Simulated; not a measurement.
# CuNi5: a trial structure relaxed, part 3 of 3

Aim: relax a trial structure of CuNi5 and see where it ends.

DFT PBE, scalar-relativistic, plane waves, PAW.

**5. Changed: xc r2scan, ecutwfc left out**

Input file input.yaml:

```yaml
crystal:
  lattice:
    - [2.498744317, 0.0, 0.0]
    - [0.0, 2.498744317, 0.0]
    - [0.0, 0.0, 10.6177000757]
  atoms:
    - { symbol: Cu, position: [0.5, 0.5, 0.5] }
    - { symbol: Ni, position: [0.0, 0.0, 0.6720450214], spin: 0.74 }
    - { symbol: Ni, position: [0.5, 0.5, 0.8349707101], spin: 0.74 }
    - { symbol: Ni, position: [0.0, 0.0, 0.0], spin: 0.74 }
    - { symbol: Ni, position: [0.5, 0.5, 0.1650292899], spin: 0.74 }
    - { symbol: Ni, position: [0.0, 0.0, 0.3279549786], spin: 0.74 }
kpoints:
  mp_grid: { grid: [14, 14, 4] }
hamiltonian:
  xc: r2scan
scf:
  occupations: { method: gaussian, width: 0.1 }
output:
  forces: true
  eigenvalues: true
  stress: true
magnetization:
  spin_polarized: true
```

Started as:

```bash
$ dft run input.yaml --threads 1 --pin off --max-ram 2560MiB --backend cpu --events-out ev --progress --plain --runs-dir out
```

Output:

```text
Warning: RAYON_NUM_THREADS=1 ignored (pool sized by the plan → 1); use --threads N
Engine: dft, x86_64-unknown-linux-gnu
Pseudopotentials: kind: paw
Pseudopotential: Cu, paw, valence charge 19, recommended cutoff 500 eV (meta_gga), Cu.paw
Pseudopotential: Ni, paw, valence charge 18, recommended cutoff 500 eV (meta_gga), Ni.paw
Functional definition: r2SCAN
  parameter k0 = 0.174
  parameter k1 = 0.065
  parameter a1 = 4.9479
  exchange = r2scan_x(k0 = k0, k1 = k1, a1 = a1)
  correlation = r2scan_c
Crystal: 6 atoms, lattice volume = 66.294 Å³
Basis set: ecut = 500 eV, 1707 PW (Γ), exchange–correlation on 80×80×320 points (64 copies of the dense FFT grid, shifted against one another)
Bands: 68, of which v1, the nominal top of the filled ones, is band 55 counted from 1 (54 counted from 0)
Symmetry: 16 space group operations
Space group: P4/mmm (ITA 123), of the structure as read, at distance tolerance 4.0e-5 Å
Magnetic group: BNS 123.339 (UNI 999), of the structure as read, at distance tolerance 4.0e-5 Å
k-points: 108 of 784
Non-local potential: Cu, projectors of the file, l = 0: 3, l = 1: 2, l = 2: 3, l = 3: 1
Non-local potential: Ni, projectors of the file, l = 0: 3, l = 1: 2, l = 2: 3, l = 3: 1
PAW form: soft (Blöchl's): semilocal exchange-correlation on the pseudo side does not see the compensation charge
PAW frozen core: Cu, regenerated for the run's functional (the file was generated under x = pbe(κ = 0.804, μ = 0.2195149727645171), c = pbe(β = 0.06672455060314922))
PAW frozen core: Ni, regenerated for the run's functional (the file was generated under x = pbe(κ = 0.804, μ = 0.2195149727645171), c = pbe(β = 0.06672455060314922))
PAW one-centre angular grid: Cu, 590 points (default); XC on 160 Gauss nodes
PAW one-centre angular grid: Ni, 590 points (default); XC on 160 Gauss nodes
Initial density: superposition of atomic densities (chi_scale 0.1, normalization cell)
Starting moments: Σ|m| = 3.7 μB on 5 of 6 sites
Initial wavefunctions: pseudopotential atomic-orbital guess
Functional: x = r2scan, c = r2scan; τ floored in thin density (d = 2e-4 eV/Å³)
SCF iter   1: F=—  HF=-35852.111824 eV  |F-HF|=—  |Δ(HF+E_count)|=         —  Δρ=2.04e-1 (↑1.41e-1 ↓2.04e-1)  dr2=1.11e2  dr2_τ=1.01e-1  dr2_m=7.27e-1  M=3.825 μB ∫|m|=4.101 μB  β_m=1.00  ethr=3.10e-3  ⟨swp⟩=5.2  Hψ=48602  notcnv=0  defer=275
Mixer restart at iter 1: flushing history
preconditioner: auto → Kerker (q_TF=auto, 2.964 Å⁻¹)  [metal: Δε(μ)=0.000 eV  Ē_g=9.046 eV  σ=0.100 eV  W_gap=0.00  n_scr=30 (ndim 8)  ℏωp=35.6 eV  f_vac=0.000  D(μ)=13.46/eV (n_scr^D=264)]
spin=Collinear: Kerker preconditioning applied to the charge; magnetization (m = ρ↑ − ρ↓) channel mixes plain (no charge-response kernel on spin).
SCF iter   2: F=—  HF=-35857.386971 eV  |F-HF|=—  |Δ(HF+E_count)|=    5.28e0  Δρ=1.10e-1 (↑4.77e-2 ↓1.10e-1)  dr2=7.26e0  dr2_τ=4.23e-2  dr2_m=8.16e-1  M=3.786 μB ∫|m|=4.338 μB  β_m=1.00  ethr=3.10e-3  ⟨swp⟩=3.3  Hψ=39439  notcnv=0  defer=1068  κ⁻¹=1.0e0(r=1)
SCF iter   3: F=—  HF=-35854.897656 eV  |F-HF|=—  |Δ(HF+E_count)|=    2.49e0  Δρ=1.64e-2 (↑1.64e-2 ↓1.53e-2)  dr2=1.67e0  dr2_τ=3.63e-3  dr2_m=7.69e-3  M=3.721 μB ∫|m|=4.375 μB  β_m=1.00  ethr=3.10e-3  ⟨swp⟩=3.5  Hψ=32686  notcnv=0  defer=1137  κ⁻¹=4.8e-3(r=2)
SCF iter   4: F=—  HF=-35856.339651 eV  |F-HF|=—  |Δ(HF+E_count)|=    1.44e0  Δρ=3.52e-2 (↑1.97e-2 ↓3.52e-2)  dr2=4.76e0  dr2_τ=3.00e-3  dr2_m=4.09e-2  M=3.650 μB ∫|m|=4.419 μB  β_m=1.00  ethr=1.53e-3  ⟨swp⟩=2.8  Hψ=23322  notcnv=0  defer=1143  κ⁻¹=2.1e-4(r=3)
SCF iter   5: F=—  HF=-35854.313268 eV  |F-HF|=—  |Δ(HF+E_count)|=    2.03e0  Δρ=7.71e-2 (↑3.49e-2 ↓7.71e-2)  dr2=1.55e1  dr2_τ=8.95e-3  dr2_m=2.86e-1  M=3.762 μB ∫|m|=4.412 μB  β_m=1.00  ethr=1.53e-3  ⟨swp⟩=2.4  Hψ=16904  notcnv=0  defer=1146  κ⁻¹=1.5e-4(r=4)
SCF iter   6: F=—  HF=-35857.529018 eV  |F-HF|=—  |Δ(HF+E_count)|=    3.22e0  Δρ=3.26e-2 (↑5.00e-3 ↓3.26e-2)  dr2=1.96e0  dr2_τ=1.89e-3  dr2_m=1.42e-1  M=3.543 μB ∫|m|=4.430 μB  β_m=1.00  ethr=1.53e-3  ⟨swp⟩=3.1  Hψ=29516  notcnv=0  defer=1138  κ⁻¹=1.2e-4(r=5)
SCF iter   7: F=—  HF=-35857.521932 eV  |F-HF|=—  |Δ(HF+E_count)|=         —  Δρ=2.10e-2 (↑3.21e-3 ↓2.10e-2)  dr2=6.98e-1  dr2_τ=7.09e-4  dr2_m=7.36e-2  M=3.472 μB ∫|m|=4.371 μB  β_m=1.00  ethr=1.53e-3  ⟨swp⟩=2.0  Hψ=17817  notcnv=0  defer=1160  κ⁻¹=1.2e-4(r=5)
SCF iter   8: F=—  HF=-35857.522613 eV  |F-HF|=—  |Δ(HF+E_count)|=   6.81e-4  Δρ=1.65e-2 (↑2.45e-3 ↓1.65e-2)  dr2=4.99e-1  dr2_τ=3.86e-4  dr2_m=3.54e-2  M=3.501 μB ∫|m|=4.385 μB  β_m=1.00  ethr=6.41e-4  ⟨swp⟩=1.8  Hψ=16129  notcnv=0  defer=1168  κ⁻¹=9.7e-6(r=6)
SCF iter   9: F=—  HF=-35857.498271 eV  |F-HF|=—  |Δ(HF+E_count)|=   2.43e-2  Δρ=7.49e-3 (↑3.83e-3 ↓7.49e-3)  dr2=1.19e-1  dr2_τ=9.15e-5  dr2_m=4.01e-3  M=3.525 μB ∫|m|=4.420 μB  β_m=1.00  ethr=4.58e-4  ⟨swp⟩=2.0  Hψ=16194  notcnv=0  defer=1178  κ⁻¹=8.8e-6(r=7)
SCF iter  10: F=—  HF=-35857.501649 eV  |F-HF|=—  |Δ(HF+E_count)|=   3.38e-3  Δρ=4.03e-3 (↑4.03e-3 ↓3.90e-3)  dr2=4.44e-2  dr2_τ=3.08e-5  dr2_m=2.79e-4  M=3.556 μB ∫|m|=4.445 μB  β_m=1.00  ethr=1.09e-4  ⟨swp⟩=2.0  Hψ=17073  notcnv=0  defer=1176  κ⁻¹=4.6e-7(r=8)
SCF iter  11: F=—  HF=-35857.505510 eV  |F-HF|=—  |Δ(HF+E_count)|=   3.86e-3  Δρ=2.74e-3 (↑1.52e-3 ↓2.74e-3)  dr2=1.52e-2  dr2_τ=1.26e-5  dr2_m=5.77e-4  M=3.566 μB ∫|m|=4.463 μB  β_m=1.00  ethr=4.07e-5  ⟨swp⟩=1.5  Hψ=15182  notcnv=0  defer=1174  κ⁻¹=1.6e-6(r=8)
SCF iter  12: F=—  HF=-35857.503686 eV  |F-HF|=—  |Δ(HF+E_count)|=   1.82e-3  Δρ=7.16e-4 (↑7.16e-4 ↓6.28e-4)  dr2=8.73e-4  dr2_τ=1.57e-6  dr2_m=6.32e-5  M=3.576 μB ∫|m|=4.478 μB  β_m=1.00  ethr=1.39e-5  ⟨swp⟩=1.3  Hψ=15618  notcnv=0  defer=1174  κ⁻¹=2.2e-6(r=8)
SCF iter  13: F=—  HF=-35857.506724 eV  |F-HF|=—  |Δ(HF+E_count)|=   3.04e-3  Δρ=3.77e-3 (↑1.45e-3 ↓3.77e-3)  dr2=2.22e-2  dr2_τ=2.41e-5  dr2_m=1.08e-3  M=3.592 μB ∫|m|=4.492 μB  β_m=1.00  ethr=8.01e-7  ⟨swp⟩=2.2  Hψ=27143  notcnv=0  defer=1165  κ⁻¹=2.4e-6(r=8)
SCF iter  14: F=—  HF=-35857.508419 eV  |F-HF|=—  |Δ(HF+E_count)|=   1.69e-3  Δρ=2.54e-3 (↑9.36e-4 ↓2.54e-3)  dr2=1.10e-2  dr2_τ=1.05e-5  dr2_m=4.77e-4  M=3.596 μB ∫|m|=4.494 μB  β_m=1.00  ethr=8.01e-7  ⟨swp⟩=2.0  Hψ=25642  notcnv=0  defer=1163  κ⁻¹=2.7e-6(r=8)
SCF iter  15: F=—  HF=-35857.506953 eV  |F-HF|=—  |Δ(HF+E_count)|=   1.47e-3  Δρ=8.86e-4 (↑3.96e-4 ↓8.86e-4)  dr2=5.93e-4  dr2_τ=2.09e-6  dr2_m=8.75e-5  M=3.608 μB ∫|m|=4.503 μB  β_m=1.00  ethr=8.01e-7  ⟨swp⟩=2.0  Hψ=26300  notcnv=0  defer=1157  κ⁻¹=1.2e-4(r=8)
SCF iter  16: F=—  HF=-35857.507517 eV  |F-HF|=—  |Δ(HF+E_count)|=   5.64e-4  Δρ=3.61e-4 (↑2.17e-4 ↓3.61e-4)  dr2=2.64e-4  dr2_τ=7.29e-7  dr2_m=7.36e-6  M=3.603 μB ∫|m|=4.501 μB  β_m=1.00  ethr=5.44e-7  ⟨swp⟩=2.0  Hψ=18179  notcnv=0  defer=1157  κ⁻¹=6.0e-5(r=8)
SCF iter  17: F=—  HF=-35857.508151 eV  |F-HF|=—  |Δ(HF+E_count)|=   6.34e-4  Δρ=1.49e-4 (↑7.97e-5 ↓1.49e-4)  dr2=1.70e-5  dr2_τ=8.50e-8  dr2_m=3.25e-6  M=3.601 μB ∫|m|=4.500 μB  β_m=1.00  ethr=2.42e-7  ⟨swp⟩=2.0  Hψ=25912  notcnv=0  defer=1157  κ⁻¹=8.6e-5(r=8)
SCF iter  18: F=—  HF=-35857.508198 eV  |F-HF|=—  |Δ(HF+E_count)|=   4.74e-5  Δρ=8.44e-5 (↑5.73e-5 ↓8.44e-5)  dr2=5.76e-6  dr2_τ=2.28e-8  dr2_m=5.69e-7  M=3.600 μB ∫|m|=4.499 μB  β_m=1.00  ethr=1.56e-8  ⟨swp⟩=2.0  Hψ=26437  notcnv=0  defer=1157  κ⁻¹=7.0e-6(r=8)
SCF iter  19: F=—  HF=-35857.508210 eV  |F-HF|=—  |Δ(HF+E_count)|=   1.24e-5  Δρ=5.44e-5 (↑2.93e-5 ↓5.44e-5)  dr2=7.06e-6  dr2_τ=8.14e-9  dr2_m=2.38e-7  M=3.600 μB ∫|m|=4.500 μB  β_m=1.00  ethr=5.29e-9  ⟨swp⟩=2.1  Hψ=26462  notcnv=0  defer=1157  κ⁻¹=7.4e-6(r=8)
SCF iter  20: F=—  HF=-35857.508208 eV  |F-HF|=—  |Δ(HF+E_count)|=   2.43e-6  Δρ=2.85e-5 (↑1.47e-5 ↓2.85e-5)  dr2=9.79e-7  dr2_τ=3.63e-9  dr2_m=8.17e-8  M=3.600 μB ∫|m|=4.500 μB  β_m=1.00  ethr=5.29e-9  ⟨swp⟩=2.2  Hψ=21602  notcnv=0  defer=1157  κ⁻¹=5.5e-6(r=8)
SCF iter  21: F=—  HF=-35857.508208 eV  |F-HF|=—  |Δ(HF+E_count)|=   1.31e-7  Δρ=2.60e-5 (↑1.93e-5 ↓2.60e-5)  dr2=7.65e-7  dr2_τ=2.50e-9  dr2_m=2.59e-8  M=3.600 μB ∫|m|=4.500 μB  β_m=1.00  ethr=8.98e-10  ⟨swp⟩=1.7  Hψ=21130  notcnv=0  defer=1157  κ⁻¹=3.3e-6(r=8)
SCF iter  22: F=—  HF=-35857.508211 eV  |F-HF|=—  |Δ(HF+E_count)|=   2.91e-6  Δρ=1.33e-5 (↑1.16e-5 ↓1.33e-5)  dr2=2.65e-7  dr2_τ=7.40e-10  dr2_m=4.90e-9  M=3.600 μB ∫|m|=4.501 μB  β_m=1.00  ethr=7.02e-10  ⟨swp⟩=2.0  Hψ=26404  notcnv=0  defer=1157  κ⁻¹=1.1e-6(r=8)
SCF iter  23: F=—  HF=-35857.508212 eV  |F-HF|=—  |Δ(HF+E_count)|=   8.39e-7  Δρ=8.18e-6 (↑6.29e-6 ↓8.18e-6)  dr2=1.07e-7  dr2_τ=3.81e-10  dr2_m=2.11e-9  M=3.601 μB ∫|m|=4.501 μB  β_m=1.00  ethr=2.43e-10  ⟨swp⟩=2.0  Hψ=26418  notcnv=0  defer=1157  κ⁻¹=3.0e-6(r=8)
SCF iter  24: F=—  HF=-35857.508212 eV  |F-HF|=—  |Δ(HF+E_count)|=   3.63e-7  Δρ=2.93e-6 (↑2.04e-6 ↓2.93e-6)  dr2=9.87e-9  dr2_τ=4.85e-11  dr2_m=3.47e-10  M=3.601 μB ∫|m|=4.501 μB  β_m=1.00  ethr=9.81e-11  ⟨swp⟩=2.0  Hψ=26273  notcnv=0  defer=1157  κ⁻¹=6.2e-6(r=8)
SCF iter  25: F=—  HF=-35857.508212 eV  |F-HF|=—  |Δ(HF+E_count)|=   2.11e-8  Δρ=2.97e-6 (↑2.10e-6 ↓2.97e-6)  dr2=9.54e-9  dr2_τ=3.71e-11  dr2_m=3.29e-10  M=3.601 μB ∫|m|=4.501 μB  β_m=1.00  ethr=9.06e-12  ⟨swp⟩=2.0  Hψ=26493  notcnv=0  defer=1157  κ⁻¹=4.8e-5(r=8)
SCF iter  26: F=—  HF=-35857.508212 eV  |F-HF|=—  |Δ(HF+E_count)|=   2.85e-9  Δρ=1.33e-6 (↑1.17e-6 ↓1.33e-6)  dr2=2.64e-9  dr2_τ=2.43e-11  dr2_m=8.44e-11  M=3.601 μB ∫|m|=4.501 μB  β_m=1.00  ethr=8.75e-12  ⟨swp⟩=2.0  Hψ=23813  notcnv=0  defer=1157  κ⁻¹=4.3e-5(r=8)
SCF iter  27: F=—  HF=-35857.508212 eV  |F-HF|=—  |Δ(HF+E_count)|=   3.41e-8  Δρ=8.48e-6 (↑1.98e-6 ↓8.48e-6)  dr2=1.30e-7  dr2_τ=1.18e-10  dr2_m=8.04e-9  M=3.601 μB ∫|m|=4.501 μB  β_m=1.00  ethr=2.42e-12  ⟨swp⟩=2.0  Hψ=26220  notcnv=0  defer=1157  κ⁻¹=3.2e-5(r=8)
SCF iter  28: F=-35857.508212 eV  HF=-35857.508212 eV  |F-HF|=5.60e-9  |Δ(HF+E_count)|=   2.58e-9  Δρ=2.01e-6 (↑5.96e-7 ↓2.01e-6)  dr2=6.00e-9  dr2_τ=7.46e-12  dr2_m=4.71e-10  M=3.601 μB ∫|m|=4.501 μB  ethr=2.42e-12  ⟨swp⟩=8.9  Hψ=65794  notcnv=0
SCF 1 converged in 28 iterations: F = -35857.508212 eV  dr2 = 6.00e-9
this state was not tested for a lower state beside it, because the mixer in use, unlike msr1, does not test its closes by its own steps (another_mixer; see scf.mixing.algorithm and scf.lower_state_search)
SCF converged after 28 iterations
Magnetization: 3.6009 μB (56.3004 up, 52.6996 down)
Absolute magnetization: 4.5135 μB (∫|ρ↑−ρ↓|, with the PAW one-centre terms)
Spin contamination: 0.1328 ħ² per cell (⟨S²⟩ above its minimum at these occupations)
Per-site moments (μB) at R_I (Å): [(0.008298173549460787, 1.0307320307624999), (0.7014730020233134, 1.0200018285807342), (0.8504316056356613, 1.0200018285807342), (0.8405132688676418, 1.0264685030283667), (0.850431605635661, 1.0200018285807344), (0.7014730020233126, 1.0200018285807344)]
Free energy (F): -35857.508212 eV
Harris-Foulkes:  -35857.508212 eV  (|F-HF|=5.60e-9)
Internal energy: -35857.472684 eV  (E = F + TS)
E sigma→0 (E₀):  -35857.490448 eV
Entropy (-TS):   -0.035528 eV (-5.921 meV/atom)
Fermi energy:    17.736082 eV
--- Per-component energies (eV) ---
  E_band       = -1941.506571
  E_kinetic    = 1707.694260
  E_local      = -21294.055881  (includes V_loc(G=0)·N_el)
  E_nonlocal   = 3598.082630
  E_hartree    = 8998.489392
  E_xc         = -476.502131
  E_vxc        = -707.607189  (∫ρ·V_xc dr)
  E_paw        = -9899.771147  (= ΣΔE_a)
  E_vpaw       = -3294.765764  (= ΣTr[D̂ρ^β])
  E_aug_tail   = 0.001278  (compensation charges beyond the density's cutoff)
  E_vtau       = 52.171496  (kinetic-family band-sum trace: ∫τ·v_τ [+ j·A + Jᵃ·Aᵃ] dr)
  E_ewald      = -18489.609634
  E_core_change = -1.801451  (= ΣΔE_core)
  E_smearing   = -0.035528  (= −TS)
  E_closure    = 0.000000  (closes the sum)
  Σ components = -35857.508212   (vs F -35857.508212, Δ=0.00e0)
--- Forces (eV/Å), atoms counted from 1 ---
  atom   1  Cu    -0.00000000     0.00000000     0.00000000
  atom   2  Ni     0.00000000     0.00000000     0.07851258
  atom   3  Ni    -0.00000000     0.00000000    -0.07402017
  atom   4  Ni     0.00000000     0.00000000     0.00000000
  atom   5  Ni    -0.00000000     0.00000000     0.07402017
  atom   6  Ni     0.00000000     0.00000000    -0.07851258
  max |Σ_I F_I| component: 1.39e-17 eV/Å
--- Stress (GPa, compression-positive) ---
       -6.692301       0.000000       0.000000
        0.000000      -6.692301       0.000000
        0.000000       0.000000      -6.821609
  P = ⅓ Tr σ = -6.7354 GPa (-67.354 kbar)
--- Band table (eV; the first three rows and the last of 216) ---
  k-point 0 ↑: bands = ["-98.6593", "-90.1064", "-90.1001", "-90.0606", "-89.6450", "-89.6450", "-54.4896", "-54.4316", "-54.4316", "-49.0813", "-49.0429", "-48.9481", "-48.9481", "-48.9213", "-48.9213", "-48.9105", "-48.8892", "-48.8892", "-48.5348", "-48.5336", "-48.5000", "-48.5000", "-48.4999", "-48.4999", "8.2538", "9.6396", "9.7245", "12.3948", "12.4875", "12.7195", "13.0524", "13.4982", "13.5375", "14.2707", "14.5075", "14.7631", "14.7631", "14.8499", "15.1411", "15.1411", "15.1877", "15.1877", "15.4165", "15.8116", "15.8117", "15.9694", "16.0290", "16.0290", "16.0523", "16.2028", "16.2383", "16.2993", "16.2993", "16.3806", "16.5292", "16.7444", "16.7444", "16.7907", "16.8487", "20.0392", "26.6908", "32.8118", "32.8118", "33.2129", "33.5632", "34.8550", "34.8550", "34.9739"]
  k-point 1 ↑: bands = ["-98.6593", "-90.1064", "-90.1001", "-90.0606", "-89.6450", "-89.6450", "-54.4896", "-54.4316", "-54.4316", "-49.0813", "-49.0429", "-48.9481", "-48.9481", "-48.9213", "-48.9213", "-48.9105", "-48.8891", "-48.8891", "-48.5347", "-48.5337", "-48.4999", "-48.4999", "-48.4999", "-48.4999", "8.3465", "9.0724", "10.4160", "11.9454", "12.6365", "12.7494", "13.0681", "13.3684", "13.7027", "14.1527", "14.6042", "14.7798", "14.7798", "14.8202", "15.0204", "15.0204", "15.3258", "15.3352", "15.3352", "15.7072", "15.8122", "15.8719", "15.9047", "15.9047", "16.0488", "16.0681", "16.2444", "16.4209", "16.4209", "16.5231", "16.7033", "16.7033", "16.8008", "16.8416", "17.2029", "19.5289", "27.3586", "31.1089", "32.9506", "32.9506", "34.0243", "34.0243", "35.7442", "35.9981"]
  k-point 2 ↑: bands = ["-98.6593", "-90.1064", "-90.1001", "-90.0606", "-89.6450", "-89.6450", "-54.4896", "-54.4316", "-54.4316", "-49.0813", "-49.0429", "-48.9481", "-48.9481", "-48.9213", "-48.9213", "-48.9105", "-48.8891", "-48.8891", "-48.5346", "-48.5338", "-48.4999", "-48.4999", "-48.4999", "-48.4999", "8.6141", "8.6305", "11.1402", "11.2870", "12.6647", "12.7772", "13.0886", "13.3024", "13.8440", "14.0151", "14.7200", "14.7461", "14.8040", "14.8040", "14.9535", "14.9535", "15.2461", "15.4418", "15.4418", "15.5996", "15.7907", "15.7907", "15.8128", "15.9456", "16.0160", "16.0453", "16.2505", "16.5169", "16.5784", "16.5784", "16.5957", "16.5957", "16.8199", "16.8253", "18.2614", "18.5376", "28.6916", "29.3296", "33.3604", "33.3604", "33.3622", "33.3622", "37.1479", "37.1479"]
  k-point 107 ↓: bands = ["-98.5896", "-88.6487", "-88.6487", "-88.6264", "-88.4611", "-88.4611", "-54.4524", "-54.4524", "-54.4032", "-47.6823", "-47.6823", "-47.6464", "-47.6464", "-47.5840", "-47.5840", "-47.5781", "-47.5772", "-47.5528", "-47.4448", "-47.4448", "-47.4444", "-47.4444", "-47.4009", "-47.4004", "13.0314", "13.2590", "13.2611", "13.3324", "13.7924", "13.7924", "13.8694", "14.1459", "14.2039", "14.2039", "14.9144", "14.9144", "15.2737", "15.2737", "15.9126", "16.3886", "16.8570", "16.9708", "16.9708", "17.0599", "17.3734", "17.3870", "17.3956", "17.3956", "17.4873", "18.2219", "18.2226", "18.3220", "18.4394", "18.4397", "20.8997", "20.8997", "21.1306", "21.1306", "25.5002", "25.5002", "25.5325", "25.5325", "26.7591", "26.8938", "27.3243", "27.3658", "27.8057", "27.8293"]
```

Wall time 3.1 min (1 thread of Intel Xeon Platinum 8488C (Sapphire Rapids), shared host); peak memory 1.2 GiB.

```csv
run,ending,energy change,pressure (GPa),gap (eV),abs. moment (μB),force (eV/Å),cycles,time
step 4,converged,-,0.0,0.00,3.34,0.00,-,6.6 min
variant,converged,not comparable,-6.7,0.00,4.51,0.08,28,3.1 min
```

After a change of functional the difference of the totals has no physical meaning; the pressure goes from 0.0 to -6.7 GPa, the absolute moment goes from 3.34 to 4.51 μB and the largest force goes from 0.00 to 0.08 eV/Å. The cutoff changed too.

**6. Results**

This closing draws on all 3 parts. Changes of volume or cell count from the first structure of part 1.

| quantity | value |
| --- | --- |
| symmetry at the end (tolerance 0.05 Å) | space group P4/mmm (No. 123) |
| conventional cell | a = 2.499 Å, b = 2.499 Å, c = 10.618 Å, α = 90.00°, β = 90.00°, γ = 90.00° |
| volume | 11.05 Å³/atom |
| energy over the elements | +0.02 eV/atom |
| gap on the mesh | none (metal) |
| total moment | 2.86 μB/cell |

The space group P4/mmm (No. 123) is kept, and the volume per atom grows by 5.2 % from the first guess. The formation energy of this structure is too near zero to say whether it is bound against the elements. No finished test with a distortion of lower symmetry is shown, so the end may be a saddle point. Other magnetic orders were not searched.
